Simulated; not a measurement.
Wanted: the native input for a run.

| Property | Result |
| --- | --- |
| Task | relaxation of cell and atoms |
| Functional | PBE |
| Potentials or basis | built-in PAW |
| Cutoff | 420 eV (not typed: the program's choice for these potentials) |
| k mesh | 8 × 8 × 8 |
| Occupations | fermi-dirac, width 0.05 eV |
| Spin | no spin polarisation |
| Target pressure | 10 GPa |
| Target pressure (GPa) | 10 |

The system is BiS.

```
Bi S
1.0
     2.10927    1.21779    3.50049
    -2.10927    1.21779    3.50049
     0.00000   -2.43558    3.50049
Bi S
1 1
Direct
  0.00000 0.00000 0.00000
  0.50000 0.50000 0.50000
```

The cell was built by a generator and needn't be a form met in nature.

One way to write it, as run:

input.yaml

```yaml
crystal:
  lattice:
    - [2.10927087, 1.2177881, 3.50048748]
    - [-2.10927087, 1.2177881, 3.50048748]
    - [0.0, -2.43557621, 3.50048748]
  atoms:
    - { symbol: Bi, position: [0.0, 0.0, 0.0] }
    - { symbol: S, position: [0.5, 0.5, 0.5] }
hamiltonian:
  xc: pbe
  pseudopotentials: { kind: paw }
kpoints:
  mp_grid: { grid: [8, 8, 8] }
scf:
  occupations: { method: fermi_dirac, width: 0.05 }
output:
  forces: true
  stress: true
  eigenvalues: true
relax:
  f_tol: 0.01
  max_steps: 40
  cell: { stress_tol: 0.05, p_target: 10.0 }
```

Potentials or basis: built-in PAW.

Command:

```console
$ dft run input.yaml --threads 2 --pin off --max-ram 5632MiB --backend cpu --events-out ev --progress --plain --runs-dir out
```

It gave:

```
Relaxed volume                                         : 22.15 Å³/atom
Relaxed cell                                           : a = 4.465 Å, b = 4.465 Å, c = 4.465 Å, α = 47.52°, β = 47.52°, γ = 47.52°
Space group after relaxing (to 0.05 Å)                 : R-3m (No. 166)
Energy change on relaxing (the enthalpy is what falls) : +29.2 meV/atom
Ionic steps                                            : 11
Pressure after relaxing                                : 10.0 GPa
Band gap on the k mesh                                 : none (metal or under the smearing width)
```

Caveat: the volume moved by over 15 %; the plane-wave basis is chosen anew once the cell has moved, so the energies of steps on either side of that aren't comparable; spin-orbit coupling is left out, which moves the levels of the heavy elements.

Run time: 17 s on 2 threads of Arm Neoverse V1 (shared host), peak memory 0.36 GiB.
